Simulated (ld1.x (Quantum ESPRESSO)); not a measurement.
# Ti: related potentials compared

Aim: generate and test one potential in full, then change a few of its settings and see what happens to hardness, ghosts and transferability.

Method: ld1.x (Quantum ESPRESSO) 7.5, LDA (PZ), fully relativistic.

2 further runs of the same task are left out: 2 that didn't finish.

**1. Settings**

Typed settings, in words:

| Property | Result |
| --- | --- |
| element | titanium (Ti, Z = 22) |
| type | PAW |
| frozen core | [Ne] 3s2 |
| valence charge | 10 |
| reference configuration | 3p6 3d2 4s2 4p0 |
| partial waves | 4s (bound): rcut 2.15, rcutus 2.75 bohr; 4s channel at 0.65 Ry: rcut 2.15, rcutus 2.75 bohr; 3p (bound): rcut 1.65, rcutus 2.25 bohr; 4p (bound, empty): rcut 1.65, rcutus 2.25 bohr; 3d (bound): rcut 2.30, rcutus 2.75 bohr; 3d channel at 0.13 Ry: rcut 2.30, rcutus 2.75 bohr |
| local potential | all-electron potential smoothed inside 1.80 bohr (lloc = -2) |
| core correction | Bessel-smoothed model core inside 2.15 bohr |
| augmentation charge | PSQ, radius 1.40 bohr |

**2. Generation of the first potential**

The input, Ti.in:

```
 &input
   title='Ti', zed=22., rel=2, dft='PZ', iswitch=3,
   config='[Ar] 3d2 4s2 4p0', rel_dist='average',
   nld=5, rlderiv=3.00, eminld=-5.0, emaxld=5.0, deld=0.02
 /
 &inputp
   pseudotype=3, lpaw=.true., tm=.true., lloc=-2, rcloc=1.80,
   nlcc=.true., new_core_ps=.true., rcore=2.15,
   which_augfun='PSQ', rmatch_augfun=1.40,
   file_pseudopw='Ti.UPF', file_wfcaegen='ae.wfc', file_wfcncgen='nc.wfc', file_beta='beta', file_chi='chi', file_wfcusgen='us.wfc'
 /
6
4S  1  0   2.00   0.00  2.15  2.75  0.0
4S  1  0   0.00   0.65  2.15  2.75  0.0
3P  2  1   6.00   0.00  1.65  2.25  0.0
4P  3  1   0.00   0.00  1.65  2.25  0.0
3D  3  2   2.00   0.00  2.30  2.75  0.0
3D  3  2   0.00   0.13  2.30  2.75  0.0
 &test
   configts(1)='3p6 3d2 4s2 4p0'
 /
```

The run is started by

```bash
ld1.x < Ti.in > Ti.out
```

The output, Ti.out (without the banner and most projector matrices):

```text
     Program LD1 v.7.5
     --------------------------- All-electron run ----------------------------

     Ti
     dirac relativistic calculation

     atomic number is 22.00
     dft =PZ   lsd =0 sic =0 latt =0  beta=0.20 tr2=1.0E-14
     Exchange-correlation= PZ
                           (   1   1   0   0   0   0   0)
     mesh =1177 r(mesh) = 100.37945 a.u. xmin = -7.00 dx = 0.01250
     1 Ry =  13.60569312 eV, c = 137.03599908

     n l j   nl                  e(Ry)          e(Ha)          e(eV)
     Spin orbit split results
     1 0 0.5 1S 1( 2.00)      -356.8559      -178.4279     -4855.2714
     2 0 0.5 2S 1( 2.00)       -39.3482       -19.6741      -535.3590
     2 1 0.5 2P 1( 2.00)       -32.9061       -16.4531      -447.7104
     2 1 1.5 2P 1( 4.00)       -32.4830       -16.2415      -441.9535
     3 0 0.5 3S 1( 2.00)        -4.5754        -2.2877       -62.2517
     3 1 0.5 3P 1( 2.00)        -2.8828        -1.4414       -39.2226
     3 1 1.5 3P 1( 4.00)        -2.8339        -1.4170       -38.5572
     3 2 1.5 3D 1( 0.80)        -0.3301        -0.1651        -4.4917
     3 2 2.5 3D 1( 1.20)        -0.3267        -0.1634        -4.4450
     4 0 0.5 4S 1( 2.00)        -0.3381        -0.1690        -4.5997
     4 1 0.5 4P 1( 0.00)        -0.1146        -0.0573        -1.5586
     4 1 1.5 4P 1( 0.00)        -0.1124        -0.0562        -1.5295
     Averaged results
     1 0     1S 1( 2.00)      -356.8559      -178.4279     -4855.2714
     2 0     2S 1( 2.00)       -39.3482       -19.6741      -535.3590
     2 1     2P 1( 6.00)       -32.6240       -16.3120      -443.8725
     3 0     3S 1( 2.00)        -4.5754        -2.2877       -62.2517
     3 1     3P 1( 6.00)        -2.8502        -1.4251       -38.7790
     3 2     3D 1( 2.00)        -0.3281        -0.1640        -4.4637
     4 0     4S 1( 2.00)        -0.3381        -0.1690        -4.5997
     4 1     4P 1( 0.00)        -0.1131        -0.0566        -1.5392

     final scf error:  8.4E-15 reached in  36 iterations

     Etot =   -1703.460628 Ry,    -851.730314 Ha,  -23176.762556 eV

     Ekin =    1719.106002 Ry,     859.553001 Ha,   23389.628710 eV
     Encl =   -4056.074106 Ry,   -2028.037053 Ha,  -55185.699566 eV
     Eh   =     713.614124 Ry,     356.807062 Ha,    9709.214776 eV
     Exc  =     -80.106648 Ry,     -40.053324 Ha,   -1089.906477 eV

     normalization and overlap integrals

     s(1S/1S) =  1.000000  <r> =   0.0697  <r2> =    0.0065  r(max) =   0.0455
     s(2S/2S) =  1.000000  <r> =   0.3257  <r2> =    0.1256  r(max) =   0.2682
     s(2P/2P) =  1.000000  <r> =   0.2885  <r2> =    0.1028  r(max) =   0.2169
     s(2P/2P) =  1.000000  <r> =   0.2912  <r2> =    0.1046  r(max) =   0.2196
     s(3S/3S) =  1.000000  <r> =   1.0090  <r2> =    1.1763  r(max) =   0.8685
     s(3P/3P) =  1.000000  <r> =   1.0822  <r2> =    1.3833  r(max) =   0.9016
     s(3P/3P) =  1.000000  <r> =   1.0906  <r2> =    1.4050  r(max) =   0.9016
     s(3D/3D) =  1.000000  <r> =   1.6081  <r2> =    3.5201  r(max) =   0.9719
     s(3D/3D) =  1.000000  <r> =   1.6144  <r2> =    3.5495  r(max) =   0.9841
     s(4S/4S) =  1.000000  <r> =   3.4832  <r2> =   14.0041  r(max) =   2.8834
     s(4P/4P) =  1.000000  <r> =   4.7513  <r2> =   26.5459  r(max) =   3.7960
     s(4P/4P) =  1.000000  <r> =   4.7869  <r2> =   26.9422  r(max) =   3.7960

     ------------------------ End of All-electron run ------------------------

     --------------------- Generating PAW atomic setup --------------------

      Generating local potential from pseudized AE potential:
      Matching radius rcloc =   1.8000
      Enforcing V''(0)=0 (lloc=-2)

      Local pseudo, rcloc= 1.793 Estimated cut-off energy=     9.85 Ry

      Computing core charge for nlcc:

       r > 2.16 : true rho core
      Core charge pseudized with two Bessel functions
      Integrated core pseudo-charge :   0.81

     Fully relativistic calculation: |psi|^2

     Wfc 4S LC norm =  0.99997677 SC norm =  0.00002127 missing  0.00000196
     Speed at rcutus      0.421 a.u.,  v/c =  0.003074,  (v/c)^2 =  0.00000945

     Wfc 3P LC norm =  0.99980827 SC norm =  0.00019172 missing  0.00000001
     Speed at rcutus      0.300 a.u.,  v/c =  0.002188,  (v/c)^2 = -0.00000479

     Wfc 3P LC norm =  0.99981065 SC norm =  0.00018932 missing  0.00000003
     Speed at rcutus      0.302 a.u.,  v/c =  0.002202,  (v/c)^2 = -0.00000485

     Wfc 4P LC norm =  0.99998749 SC norm =  0.00001224 missing  0.00000027
     Speed at rcutus      0.342 a.u.,  v/c =  0.002497,  (v/c)^2 =  0.00000624

     Wfc 4P LC norm =  0.99998766 SC norm =  0.00000940 missing  0.00000294
     Speed at rcutus      0.336 a.u.,  v/c =  0.002453,  (v/c)^2 =  0.00000602

     Wfc 3D LC norm =  0.99990114 SC norm =  0.00009885 missing  0.00000001
     Speed at rcutus      0.259 a.u.,  v/c =  0.001888,  (v/c)^2 =  0.00000356

     Wfc 3D LC norm =  0.99990169 SC norm =  0.00009712 missing  0.00000119
     Speed at rcutus      0.261 a.u.,  v/c =  0.001901,  (v/c)^2 =  0.00000361
      Wfc-us  4S rcutus= 2.743  Estimated cut-off energy=     5.81 Ry
      Wfc-us  4S rcutus= 2.743  Estimated cut-off energy=     7.53 Ry
      Wfc-us  3P rcutus= 2.246  Estimated cut-off energy=    17.30 Ry
      Wfc-us  3P rcutus= 2.246  Estimated cut-off energy=    17.28 Ry
      Wfc-us  4P rcutus= 2.246  Estimated cut-off energy=    32.91 Ry
      Wfc-us  4P rcutus= 2.246  Estimated cut-off energy=    32.88 Ry
      Wfc-us  3D rcutus= 2.743  Estimated cut-off energy=    15.58 Ry
      Wfc-us  3D rcutus= 2.743  Estimated cut-off energy=    15.58 Ry
      Wfc-us  3D rcutus= 2.743  Estimated cut-off energy=    27.31 Ry
      Wfc-us  3D rcutus= 2.743  Estimated cut-off energy=    27.26 Ry

     Required augmentation: PSQ   radius:    1.400000

     Q pseudized with Bessel functions
     Expected ecutrho=     211.2024 due to l1=  1   l2=  2

     Estimated PAW energy = -142.250749 Ryd

     The PAW screened D coefficients
     0.46403     0.52685     0.00000     0.00000     0.00000     0.00000
     0.00000     0.00000     0.00000     0.00000
     0.52685     0.60302     0.00000     0.00000     0.00000     0.00000
     0.00000     0.00000     0.00000     0.00000
     0.00000     0.00000    -2.68241     0.00000    -0.28892     0.00000
     0.00000     0.00000     0.00000     0.00000
     0.00000     0.00000     0.00000    -2.62527     0.00000    -0.28467
     0.00000     0.00000     0.00000     0.00000
     0.00000     0.00000    -0.28892     0.00000    -1.00034     0.00000
     0.00000     0.00000     0.00000     0.00000
     0.00000     0.00000     0.00000    -0.28467     0.00000    -0.95568
     0.00000     0.00000     0.00000     0.00000
     0.00000     0.00000     0.00000     0.00000     0.00000     0.00000
    -0.54985     0.00000    -0.34823     0.00000
     0.00000     0.00000     0.00000     0.00000     0.00000     0.00000
     0.00000    -0.54659     0.00000    -0.34447
     0.00000     0.00000     0.00000     0.00000     0.00000     0.00000
    -0.34823     0.00000    -0.67190     0.00000
     0.00000     0.00000     0.00000     0.00000     0.00000     0.00000
     0.00000    -0.34447     0.00000    -0.64588

     The PAW descreened D coefficients (US)
     0.39648     0.41391     0.00000     0.00000     0.00000     0.00000
     0.00000     0.00000     0.00000     0.00000
     0.41391     0.43681     0.00000     0.00000     0.00000     0.00000
     0.00000     0.00000     0.00000     0.00000
     0.00000     0.00000     0.51104     0.00000    -0.72436     0.00000
     0.00000     0.00000     0.00000     0.00000
     0.00000     0.00000     0.00000     0.50525     0.00000    -0.71364
     0.00000     0.00000     0.00000     0.00000
     0.00000     0.00000    -0.72436     0.00000    -2.03732     0.00000
     0.00000     0.00000     0.00000     0.00000
     0.00000     0.00000     0.00000    -0.71364     0.00000    -1.95745
     0.00000     0.00000     0.00000     0.00000
     0.00000     0.00000     0.00000     0.00000     0.00000     0.00000
     2.09819     0.00000     0.86951     0.00000
     0.00000     0.00000     0.00000     0.00000     0.00000     0.00000
     0.00000     2.08696     0.00000     0.88399
     0.00000     0.00000     0.00000     0.00000     0.00000     0.00000
     0.86951     0.00000    -0.27720     0.00000
     0.00000     0.00000     0.00000     0.00000     0.00000     0.00000
     0.00000     0.88399     0.00000    -0.22781

     ------------------- End of pseudopotential generation -------------------

     [... the all-electron block is printed once more ...]


     Computing logarithmic derivative in   3.01237
     Computing logarithmic derivative in   3.01237
     Computing the partial wave expansion
     R is outside the sphere for l=    0 j= 0.50
     R is outside the sphere for l=    0 j= 0.50
     R is outside the sphere for l=    1 j= 0.50
     R is outside the sphere for l=    1 j= 0.50
     R is outside the sphere for l=    1 j= 1.50
     R is outside the sphere for l=    1 j= 1.50
     R is outside the sphere for l=    2 j= 1.50
     R is outside the sphere for l=    2 j= 1.50
     R is outside the sphere for l=    2 j= 2.50
     R is outside the sphere for l=    2 j= 2.50

     ---------------------- Testing the pseudopotential ----------------------

     Ti
     dirac relativistic calculation

     atomic number is 22.00   valence charge is 10.00
     dft = SLA  PZ   NOGX NOGC   lsd =0 sic =0 latt =0  beta=0.20 tr2=1.0E-14
     mesh =1177 r(mesh) = 100.37945 xmin = -7.00 dx = 0.01250

     n l  j  nl             e AE (Ry)       e PS (Ry)    De AE-PS (Ry)
     2 1 0.5 3P   1( 2.00)       -2.88281       -2.88281       -0.00000
     2 1 1.5 3P   1( 4.00)       -2.83390       -2.83390       -0.00000
     3 2 1.5 3D   1( 0.80)       -0.33013       -0.33013       -0.00000
     3 2 2.5 3D   1( 1.20)       -0.32670       -0.32670        0.00000
     1 0 0.5 4S   1( 2.00)       -0.33807       -0.33808        0.00000
     3 1 0.5 4P   1( 0.00)       -0.11455       -0.11455       -0.00000
     3 1 1.5 4P   1( 0.00)       -0.11241       -0.11241       -0.00000

     eps = 3.0E-15  iter =  3

     Etot =   -1703.460628 Ry,    -851.730314 Ha,  -23176.762556 eV
     Etotps =  -142.250748 Ry,     -71.125374 Ha,   -1935.420019 eV

     Ekin =     104.437506 Ry,      52.218753 Ha,    1420.944661 eV
     Encl =    -227.046067 Ry,    -113.523034 Ha,   -3089.119118 eV
     Ehrt =      60.464466 Ry,      30.232233 Ha,     822.660969 eV
     Ecxc =     -80.106652 Ry,     -40.053326 Ha,   -1089.906531 eV
     (Ecc =      -0.476962 Ry,      -0.238481 Ha,      -6.489394 eV)

     ---------------------- End of pseudopotential test ----------------------
```

Wall time 2.8 s (1 thread, shared host). (Generation and the later configuration tests together.)

**3. Configuration tests**

The input, Ti.test.in:

```
 &input
   title='Ti', zed=22., rel=2, dft='PZ', iswitch=2,
   config='[Ar] 3d2 4s2 4p0', rel_dist='average'
 /
 &test
   file_pseudo='Ti.UPF', nconf=8,
   configts(1)='3p6 3d2 4s2 4p0',
   configts(2)='3p6 3d2 4s1 4p0',
   configts(3)='3p6 3d2 4s0 4p0',
   configts(4)='3p6 3d1 4s0 4p0',
   configts(5)='3p6 3d1 4s2 4p0',
   configts(6)='3p6 3d2 4s1 4p1',
   configts(7)='3p6 3d2.5 4s1.5 4p0',
   configts(8)='3p6 3d2 4s0 4p1'
 /
```

The run is started by

```bash
ld1.x < Ti.test.in > Ti.test.out
```

Ti.test.out, the pseudopotential blocks, each with the warnings that came before it:

```text
     ---------------------- Testing the pseudopotential ----------------------

     Ti
     dirac relativistic calculation

     atomic number is 22.00   valence charge is 10.00
     dft =SLA  PZ   NOGX NOGC   lsd =0 sic =0 latt =0  beta=0.20 tr2=1.0E-14
     mesh =1177 r(mesh) = 100.37945 xmin = -7.00 dx = 0.01250

     n l  j  nl             e AE (Ry)       e PS (Ry)    De AE-PS (Ry)
     2 1 0.5 3P   1( 2.00)       -2.88281       -2.88281       -0.00000
     2 1 1.5 3P   1( 4.00)       -2.83390       -2.83390       -0.00000
     3 2 1.5 3D   1( 0.80)       -0.33013       -0.33013       -0.00000
     3 2 2.5 3D   1( 1.20)       -0.32670       -0.32670        0.00000
     1 0 0.5 4S   1( 2.00)       -0.33807       -0.33808        0.00000
     3 1 0.5 4P   1( 0.00)       -0.11455       -0.11455       -0.00000
     3 1 1.5 4P   1( 0.00)       -0.11241       -0.11241       -0.00000

     eps = 3.0E-15  iter =  3

     Etot =   -1703.460628 Ry,    -851.730314 Ha,  -23176.762556 eV
     Etotps =  -142.250748 Ry,     -71.125374 Ha,   -1935.420019 eV

     Ekin =     104.437506 Ry,      52.218753 Ha,    1420.944661 eV
     Encl =    -227.046067 Ry,    -113.523034 Ha,   -3089.119118 eV
     Ehrt =      60.464466 Ry,      30.232233 Ha,     822.660969 eV
     Ecxc =     -80.106652 Ry,     -40.053326 Ha,   -1089.906531 eV
     (Ecc =      -0.476962 Ry,      -0.238481 Ha,      -6.489394 eV)

     ---------------------- End of pseudopotential test ----------------------

     ---------------------- Testing the pseudopotential ----------------------

     Ti
     [...]
     n l  j  nl             e AE (Ry)       e PS (Ry)    De AE-PS (Ry)
     2 1 0.5 3P   1( 2.00)       -3.42426       -3.42372       -0.00054
     2 1 1.5 3P   1( 4.00)       -3.37536       -3.37484       -0.00053
     3 2 1.5 3D   1( 0.80)       -0.85777       -0.85744       -0.00034
     3 2 2.5 3D   1( 1.20)       -0.85417       -0.85384       -0.00033
     1 0 0.5 4S   1( 1.00)       -0.77908       -0.77913        0.00005
     3 1 0.5 4P   1( 0.00)       -0.50052       -0.50057        0.00005
     3 1 1.5 4P   1( 0.00)       -0.49684       -0.49690        0.00005

     eps = 1.6E-15  iter = 10

     Etot =   -1702.906763 Ry,    -851.453381 Ha,  -23169.226829 eV
     Etotps =  -141.696861 Ry,     -70.848430 Ha,   -1927.884006 eV
     dEtot_ae =       0.553866 Ry
     dEtot_ps =       0.553887 Ry,   Delta E=      -0.000021 Ry

     [...]
     ---------------------- End of pseudopotential test ----------------------

     ---------------------- Testing the pseudopotential ----------------------

     Ti
     [...]
     n l  j  nl             e AE (Ry)       e PS (Ry)    De AE-PS (Ry)
     2 1 0.5 3P   1( 2.00)       -4.05721       -4.05659       -0.00061
     2 1 1.5 3P   1( 4.00)       -4.00822       -4.00762       -0.00059
     3 2 1.5 3D   1( 0.80)       -1.46685       -1.46647       -0.00038
     3 2 2.5 3D   1( 1.20)       -1.46300       -1.46263       -0.00037
     1 0 0.5 4S   1( 0.00)       -1.24464       -1.24493        0.00029
     3 1 0.5 4P   1( 0.00)       -0.91098       -0.91131        0.00033
     3 1 1.5 4P   1( 0.00)       -0.90557       -0.90589        0.00033

     eps = 8.9E-15  iter = 11

     Etot =   -1701.892489 Ry,    -850.946244 Ha,  -23155.426929 eV
     Etotps =  -140.682458 Ry,     -70.341229 Ha,   -1914.082355 eV
     dEtot_ae =       1.568140 Ry
     dEtot_ps =       1.568289 Ry,   Delta E=      -0.000150 Ry

     [...]
     ---------------------- End of pseudopotential test ----------------------

     BEWARE! Errors in PS-KS equations
     Warning: n=1, l=0 expected 0 nodes, found 3
     Warning: n=2, l=1 expected 0 nodes, found 1
     Warning: n=3, l=1 expected 1 nodes, found 2
     ---------------------- Testing the pseudopotential ----------------------

     Ti
     [...]
     n l  j  nl             e AE (Ry)       e PS (Ry)    De AE-PS (Ry)
     2 1 0.5 3P   1( 2.00)       -5.24603       -5.24603        0.00000
     2 1 1.5 3P   1( 4.00)       -5.19460       -5.19460        0.00000
     3 2 1.5 3D   1( 0.40)       -2.57038       -2.57038        0.00000
     3 2 2.5 3D   1( 0.60)       -2.56565       -2.56565        0.00000
     1 0 0.5 4S   1( 0.00)       -1.93331       -1.93331        0.00000
     3 1 0.5 4P   1( 0.00)       -1.52604       -1.52604        0.00000
     3 1 1.5 4P   1( 0.00)       -1.51801       -1.51801        0.00000

     eps = 1.7E-29  iter =  3

     Etot =   -1699.894122 Ry,    -849.947061 Ha,  -23128.237760 eV
     Etotps =   -99.300016 Ry,     -49.650008 Ha,   -1351.045542 eV
     dEtot_ae =       3.566507 Ry
     dEtot_ps =      42.950732 Ry,   Delta E=     -39.384225 Ry

     [...]
     ---------------------- End of pseudopotential test ----------------------

     BEWARE! Errors in PS-KS equations
     ---------------------- Testing the pseudopotential ----------------------

     Ti
     [...]
     n l  j  nl             e AE (Ry)       e PS (Ry)    De AE-PS (Ry)
     2 1 0.5 3P   1( 2.00)       -3.82006       -3.82006        0.00000
     2 1 1.5 3P   1( 4.00)       -3.76932       -3.76932        0.00000
     3 2 1.5 3D   1( 0.40)       -1.18783       -1.26346        0.07563  !
     3 2 2.5 3D   1( 0.60)       -1.18354       -1.25891        0.07537  !
     1 0 0.5 4S   1( 2.00)       -0.89039       -0.90329        0.01290  !
     3 1 0.5 4P   1( 0.00)       -0.58023       -0.58023        0.00000
     3 1 1.5 4P   1( 0.00)       -0.57572       -0.57572        0.00000

     eps = 1.5E-21  iter =  4

     Etot =   -1702.727147 Ry,    -851.363574 Ha,  -23166.783037 eV
     Etotps =   -91.246731 Ry,     -45.623365 Ha,   -1241.475015 eV
     dEtot_ae =       0.733481 Ry
     dEtot_ps =      51.004017 Ry,   Delta E=     -50.270536 Ry

     [...]
     ---------------------- End of pseudopotential test ----------------------

     ---------------------- Testing the pseudopotential ----------------------

     Ti
     [...]
     n l  j  nl             e AE (Ry)       e PS (Ry)    De AE-PS (Ry)
     2 1 0.5 3P   1( 2.00)       -2.98106       -2.98100       -0.00007
     2 1 1.5 3P   1( 4.00)       -2.93215       -2.93209       -0.00006
     3 2 1.5 3D   1( 0.80)       -0.42086       -0.42082       -0.00004
     3 2 2.5 3D   1( 1.20)       -0.41735       -0.41731       -0.00004
     1 0 0.5 4S   1( 1.00)       -0.39532       -0.39532        0.00001
     3 1 0.5 4P   1( 0.33)       -0.16041       -0.16043        0.00002
     3 1 1.5 4P   1( 0.67)       -0.15802       -0.15803        0.00002

     eps = 1.6E-15  iter = 12

     Etot =   -1703.230130 Ry,    -851.615065 Ha,  -23173.626467 eV
     Etotps =  -142.020259 Ry,     -71.010130 Ha,   -1932.284068 eV
     dEtot_ae =       0.230498 Ry
     dEtot_ps =       0.230488 Ry,   Delta E=       0.000010 Ry

     [...]
     ---------------------- End of pseudopotential test ----------------------

     ---------------------- Testing the pseudopotential ----------------------

     Ti
     [...]
     n l  j  nl             e AE (Ry)       e PS (Ry)    De AE-PS (Ry)
     2 1 0.5 3P   1( 2.00)       -2.74908       -2.74671       -0.00237
     2 1 1.5 3P   1( 4.00)       -2.70076       -2.69844       -0.00232
     3 2 1.5 3D   1( 1.00)       -0.22815       -0.22701       -0.00114
     3 2 2.5 3D   1( 1.50)       -0.22506       -0.22394       -0.00112
     1 0 0.5 4S   1( 1.50)       -0.30774       -0.30813        0.00039
     3 1 0.5 4P   1( 0.00)       -0.09921       -0.09944        0.00023
     3 1 1.5 4P   1( 0.00)       -0.09737       -0.09759        0.00022

     eps = 8.0E-15  iter = 12

     Etot =   -1703.436843 Ry,    -851.718421 Ha,  -23176.438937 eV
     Etotps =  -142.226538 Ry,     -71.113269 Ha,   -1935.090628 eV
     dEtot_ae =       0.023786 Ry
     dEtot_ps =       0.024210 Ry,   Delta E=      -0.000424 Ry

     [...]
     ---------------------- End of pseudopotential test ----------------------

     ---------------------- Testing the pseudopotential ----------------------

     Ti
     [...]
     n l  j  nl             e AE (Ry)       e PS (Ry)    De AE-PS (Ry)
     2 1 0.5 3P   1( 2.00)       -3.51267       -3.51239       -0.00028
     2 1 1.5 3P   1( 4.00)       -3.46374       -3.46347       -0.00027
     3 2 1.5 3D   1( 0.80)       -0.93821       -0.93806       -0.00015
     3 2 2.5 3D   1( 1.20)       -0.93453       -0.93438       -0.00015
     1 0 0.5 4S   1( 0.00)       -0.82820       -0.82832        0.00012
     3 1 0.5 4P   1( 0.33)       -0.54550       -0.54557        0.00006
     3 1 1.5 4P   1( 0.67)       -0.54173       -0.54179        0.00006

     eps = 9.1E-15  iter = 15

     Etot =   -1702.623957 Ry,    -851.311978 Ha,  -23165.379061 eV
     Etotps =  -141.414033 Ry,     -70.707017 Ha,   -1924.035943 eV
     dEtot_ae =       0.836671 Ry
     dEtot_ps =       0.836714 Ry,   Delta E=      -0.000043 Ry

     [...]
     ---------------------- End of pseudopotential test ----------------------
```

2 tests gave no usable energy difference (3p6 3d1 4s0 4p0; 3p6 3d1 4s2 4p0).

Energies count from the reference configuration 3p6 3d2 4s2 4p0; the error is all-electron less pseudo.

| valence configuration | charge | ΔE all-electron (eV) | error AE − PS (meV) |
| --- | --- | --- | --- |
| 3p6 3d2 4s1 4p0 | +1 | 7.536 | -0.3 |
| 3p6 3d2 4s0 4p0 | +2 | 21.336 | -2.0 |
| 3p6 3d2 4s1 4p1 | 0 | 3.136 | +0.1 |
| 3p6 3d2.5 4s1.5 4p0 | 0 | 0.324 | -5.8 |
| 3p6 3d2 4s0 4p1 | +1 | 11.383 | -0.6 |

(Continued in part 2 of 2.)
